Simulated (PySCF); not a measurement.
**PtS₂⁻: structure of the doublet**

Aim: relax PtS₂⁻ as a doublet from a hand-made end-on geometry, check by its vibrations whether the end is a minimum, and collect its spectrum and constants.

Program: PySCF 2.14.0. Level of theory: B3LYP, basis Pt def2-SVPD with ECP60, S def2-SVPD, scalar-relativistic core potentials, no spin–orbit coupling, density fitting. These are calculated values, not measurements.

### Step 1. Where the work starts

3 atoms, charge -1, spin multiplicity 2.

Bond lengths: Pt1–S2 2.328 Å, S2–S3 2.047 Å. Angles: Pt1–S2–S3 119.9°.

Coordinates in bohr (charge -1 multiplicity 2):
```
Pt    0.0000    0.0000    0.0000
S     0.0000    0.0000    4.3989
S     3.3539    0.0000    6.3264
```

### Step 2. Finding the electronic state

The steps below are one call of a driver around PySCF. For each, scf.py gives the equivalent set-up of the SCF; relaxations use the driver's own optimiser. After this first run the driver tries any further starts and a stability analysis.

File scf.py:

```python
from pyscf import gto, scf, dft
mol = gto.M(atom='''
Pt     0.000000     0.000000     0.000000
S      0.000000     0.000000     2.327800
S      1.774800     0.000000     3.347800''',
    basis={'Pt': 'def2-SVPD', 'S': 'def2-SVPD'},
    ecp={'Pt': 'def2-SVPD'},
    charge=-1, spin=1)
mf = dft.UKS(mol, xc='B3LYP')
mf.grids.atom_grid = (50, 194)
aux = {'Pt': 'def2-universal-JKFIT', 'S': 'def2-universal-JKFIT'}
mf = mf.density_fit(auxbasis=aux)
mf.conv_tol = 1e-08
mf.diis_space = 10
mf.max_cycle = 60
mf.init_guess = 'minao'
mf.verbose = 4
mf.kernel()
```

The run is started by

```sh
$ OMP_NUM_THREADS=2 python axn.py task.json out
```

The log of the run:

```text
init E= -904.176320437826
[... the frontier-level lines of each cycle are left out ...]
cycle= 1 E= -913.71260040791  delta_E= -9.54  |g|= 1.49  |ddm|= 5.98
cycle= 2 E= -881.128490291975  delta_E= 32.6  |g|= 4.94  |ddm|= 10.4
cycle= 3 E= -913.677387090337  delta_E= -32.5  |g|= 1.85  |ddm|= 8.92
cycle= 4 E= -915.430668238972  delta_E= -1.75  |g|= 0.539  |ddm|= 2.54
cycle= 5 E= -915.191550927615  delta_E= 0.239  |g|= 0.862  |ddm|= 1.39
cycle= 6 E= -915.620881464174  delta_E= -0.429  |g|= 0.0975  |ddm|= 1.04
cycle= 7 E= -915.626797571404  delta_E= -0.00592  |g|= 0.0521  |ddm|= 0.217
cycle= 8 E= -915.628599699277  delta_E= -0.0018  |g|= 0.0194  |ddm|= 0.096
cycle= 9 E= -915.628672410613  delta_E= -7.27e-05  |g|= 0.0188  |ddm|= 0.0289
cycle= 10 E= -915.62882263024  delta_E= -0.00015  |g|= 0.0135  |ddm|= 0.025
cycle= 11 E= -915.628957119392  delta_E= -0.000134  |g|= 0.00358  |ddm|= 0.0312
cycle= 12 E= -915.628965648168  delta_E= -8.53e-06  |g|= 0.00173  |ddm|= 0.0124
cycle= 13 E= -915.628967619226  delta_E= -1.97e-06  |g|= 0.000231  |ddm|= 0.00461
cycle= 14 E= -915.628967957372  delta_E= -3.38e-07  |g|= 0.000152  |ddm|= 0.00198
cycle= 15 E= -915.628968159921  delta_E= -2.03e-07  |g|= 6.82e-05  |ddm|= 0.00225
cycle= 16 E= -915.628968192092  delta_E= -3.22e-08  |g|= 4.19e-05  |ddm|= 0.000988
cycle= 17 E= -915.628968198321  delta_E= -6.23e-09  |g|= 2.05e-05  |ddm|= 0.000329
Extra cycle  E= -915.628968197118  delta_E= 1.2e-09  |g|= 6.28e-05  |ddm|= 0.000148
converged SCF energy = -915.628968197118  <S^2> = 0.75738159  2S+1 = 2.007368
```

This step, with its further starts and checks, took 14 s on 2 threads of Arm Neoverse V1, shared host.

The starts that the driver tried:

```
                      start  energy (Eh)
    the minimal-basis guess  -915.628968
a thermally smeared density  -915.628968
      a smeared PBE density  -915.628968
```

No lower solution of this spin turned up from the other starts or in the test of internal stability.

### Step 3. End-on start, doublet: relaxation

The program finds Cs symmetry in the start, which this walk keeps. The walk stops when the largest gradient is under 0.0003 Eh/bohr and the energy has settled too.

Changes to scf.py since step 2:

```diff
@@ -3,3 +3,3 @@
-Pt     0.000000     0.000000     0.000000
-S      0.000000     0.000000     2.327800
-S      1.774800     0.000000     3.347800''',
+Pt    -0.219166     0.000000    -0.700867
+S     -0.219166     0.000000     1.626933
+S      1.555634     0.000000     2.646933''',
@@ -16 +15,0 @@
-mf.init_guess = 'minao'
```

The optimiser's trace:

```csv
step,energy (Eh),change (kJ/mol),largest symmetric gradient (Eh/bohr)
0,-915.628968,0.00,0.03808
1,-915.635149,-16.23,0.02047
2,-915.636251,-19.12,0.01684
3,-915.636923,-20.88,0.00266
4,-915.636947,-20.95,0.00035
5,-915.636948,-20.95,0.00005
```

The walk took 13 s.

Geometry (Å) and forces (eV/Å) at some steps:

```
step 0
Pt  -0.219   0.000  -0.701   0.135   0.000   1.958
S   -0.219   0.000   1.627   0.192   0.000  -1.593
S    1.556   0.000   2.647  -0.327   0.000  -0.366
step 1
Pt  -0.200   0.000  -0.631   0.114   0.000   1.052
S   -0.221   0.000   1.592  -0.061   0.000  -0.867
S    1.538   0.000   2.611  -0.053   0.000  -0.186
step 3
Pt  -0.165   0.000  -0.574   0.014   0.000   0.136
S   -0.249   0.000   1.583   0.009   0.000  -0.104
S    1.532   0.000   2.564  -0.023   0.000  -0.032
step 5
Pt  -0.160   0.000  -0.567   0.002   0.000  -0.002
S   -0.253   0.000   1.582   0.000   0.000   0.002
S    1.531   0.000   2.557  -0.003   0.000   0.000
```

It settles in Cs symmetry, 21.0 kJ/mol below the start, after 5 steps: Pt–S 2.151 Å, S–S 2.033 Å; Pt–S–S 116.2°.

### Step 4. Is it a minimum? Harmonic modes

On the finer grid the gradient is checked again; gradients at displacements of ±0.02 bohr then give force constants and infrared intensities.

Changes to scf.py since step 3:

```diff
@@ -3,3 +3,3 @@
-Pt    -0.219166     0.000000    -0.700867
-S     -0.219166     0.000000     1.626933
-S      1.555634     0.000000     2.646933''',
+Pt    -0.197537     0.000000    -0.651354
+S     -0.289770     0.000000     1.498007
+S      1.493579     0.000000     2.473066''',
@@ -10 +10 @@
-mf.grids.atom_grid = (50, 194)
+mf.grids.atom_grid = (75, 302)
@@ -13 +13 @@
-mf.conv_tol = 1e-08
+mf.conv_tol = 1e-10
```

This SCF starts from the last density.

SCF at the final geometry:

```text
init E= -915.63700142603
[... the frontier-level lines of each cycle are left out ...]
cycle= 1 E= -915.637001425984  delta_E= 4.59e-11  |g|= 9.57e-06  |ddm|= 1.55e-05
Extra cycle  E= -915.637001425272  delta_E= 7.13e-10  |g|= 3.61e-05  |ddm|= 5.76e-05
converged SCF energy = -915.637001425272  <S^2> = 0.7548886  2S+1 = 2.0048826
```

The whole step took 48 s.

Geometry: Cs; Pt–S 2.151 Å, S–S 2.033 Å; Pt–S–S 116.2°.

Harmonic modes (main isotopes):

```csv
symmetry,ω (cm⁻¹),IR (km/mol)
a',146,5.7
a',398,2.8
a',542,109
```

No imaginary mode, so this is a minimum.

Properties at this point:

```
Dipole moment about the centre of mass                          : 5.64 D
Highest occupied level                                          : -0.86 eV
Lowest empty level                                              : 1.23 eV
Rotational constants                                            : 0.5723, 0.04192, 0.03906 cm⁻¹
Zero-point energy                                               : 6.5 kJ/mol
Principal polarisabilities                                      : 82.5, 92.4, 201.5 bohr³
Principal traceless quadrupole moments about the centre of mass : -17.48, 8.66, 8.81 D Å
Entropy at 298.15 K and 1 bar (electronic part: spin only)      : 314.5 J/(mol K)
Heat capacity Cp at 298.15 K                                    : 52.3 J/(mol K)
Enthalpy at 298.15 K above 0 K                                  : 12.95 kJ/mol
Rotational symmetry number                                      : 1
Spin squared ⟨S²⟩                                               : 0.755
```

Populations by atom (charges in e):

```tsv
atom	Mulliken	Löwdin	polar tensor	spin (Mulliken)	Mayer order to Pt1
Pt1	-0.16	-0.36	-0.41	0.25	–
S2	-0.32	-0.29	0.12	0.41	1.18
S3	-0.52	-0.35	-0.70	0.34	0.44
```

Outer orbital energies (eV). α occupied: -5.01, -2.64, -2.21, -2.10, -1.48, -1.47, -0.97, -0.86; empty: 1.78, 3.31, 4.35, 4.44. β occupied: -4.98, -4.19, -2.08, -1.98, -1.70, -1.35, -1.33, -0.88; empty: 1.23, 1.90, 3.38, 4.44.

Mulliken populations on Pt1 (outside its core potential): s 3.01, p 6.09, d 9.06, f 0.01.

### Step 5. Summary of results

```
                                          quantity                                     value
                                           minimum                               doublet, Cs
                                          geometry  Pt–S 2.151 Å, S–S 2.033 Å; Pt–S–S 116.2°
                                wavenumbers (cm⁻¹)              146 (a'), 398 (a'), 542 (a')
                    dipole moment (centre of mass)                                    5.64 D
highest occupied, lowest empty level (either spin)                            -0.86, 1.23 eV
                        polar-tensor charge of Pt1                                   -0.41 e
                                 zero-point energy                                6.5 kJ/mol
                               entropy at 298.15 K                           314.5 J/(mol K)
                                              ⟨S²⟩                                     0.755
```

In words: The molecule stays Cs, as typed, and the end point is a minimum. The strongest infrared band lies at 542 cm⁻¹ (a'). Only this shape and spin were tried, so other structures or states may lie lower. One determinant may miss the lowest occupation of an open d or f shell. A two-component treatment could change these values noticeably.

The search up to here took 76 s.
